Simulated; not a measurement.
NiMoIrPdW:

```xyz
5
Lattice="2.3446 -1.4314 0.0091 2.3446 1.4314 0.0091 -2.2060 0.0000 10.9237" Properties=species:S:1:pos:R:3 pbc="T T T"
Ni    1.6857    0.0000    3.2343
Mo   -0.5221    0.0000    9.9690
Pd    0.0775    0.0000    5.3638
Ir    3.2778    0.0000    1.1936
W     1.6891    0.0000    7.5942
```

The cell was built by a generator and needn't be a form met in nature.

Base run:

```yaml
Program: an electronic-structure code
Functional: PBE
Potentials_or_basis: built-in PAW
Cutoff: 420 eV
Density_cutoff: 1680 eV
k_mesh: 11 × 11 × 3
Occupations: fermi-dirac, width 0.05 eV
Spin: collinear spin, ferromagnetic start
Starting_moments: "[1.0, 1.0, 0.0, 0.6, 0.0] μB"
Hubbard_terms: Ir d U = 8 eV, Mo d U = 8 eV, Ni d U = 8 eV, Pd d U = 8 eV, W d U = 8 eV
```

Its results: band gap on the k mesh none (metal or under the smearing width); pressure 57.6 GPa; net moment 0.30 μB per cell; largest force 2.402 eV/Å.

Problem. After a change of settings the same cell gave: band gap on the k mesh none (metal or under the smearing width); pressure 0.4 GPa; net moment 0.00 μB per cell; largest force 0.263 eV/Å. Which change was it?
A. hubbard terms from Ir d U = 8 eV, Mo d U = 8 eV, Ni d U = 8 eV, Pd d U = 8 eV, W d U = 8 eV to Ir d U = 2 eV, Mo d U = 2 eV, Ni d U = 2 eV, Pd d U = 2 eV, W d U = 2 eV
B. functional from PBE to BLYP; hubbard terms from Ir d U = 8 eV, Mo d U = 8 eV, Ni d U = 8 eV, Pd d U = 8 eV, W d U = 8 eV to none; hubbard projectors from ortho-atomic (the default) to none
C. functional from PBE to PBEsol; hubbard terms from Ir d U = 8 eV, Mo d U = 8 eV, Ni d U = 8 eV, Pd d U = 8 eV, W d U = 8 eV to none; hubbard projectors from ortho-atomic (the default) to none
D. functional from PBE to revPBE; hubbard terms from Ir d U = 8 eV, Mo d U = 8 eV, Ni d U = 8 eV, Pd d U = 8 eV, W d U = 8 eV to none; hubbard projectors from ortho-atomic (the default) to none

Solution. A.

Caveats: the magnetic or orbital state may not be the lowest; the U is typed as a test and isn't derived for this compound; the density of states is complete only up to the lowest level of the last band computed; the pressure on the cell as given is tens of GPa (some runs); forces of over 1 eV/Å show positions far from the minimum, so gaps and moduli don't describe the material at rest (some runs).

Not every run made on this cell is shown here.

Run times: 11 of the runs behind this (inputs of 5 atoms) needed 26 s to 6.1 min of wall time each (median 61 s), on 8 threads of various AMD EPYC, Arm Neoverse and Intel Xeon processors. Among them: revPBE band structure, 41 s; BLYP band structure, 53 s; PBEsol band structure, 61 s; PBE single point (4 runs), 53 s to 3.6 min each. Launch command: `dft run input.yaml --threads 8 --pin off --max-ram 20480MiB --backend cpu --events-out ev --progress --plain --runs-dir out`. The times give a sense of scale, and aren't a controlled comparison. The hosts were shared with other jobs. The program was a development build.
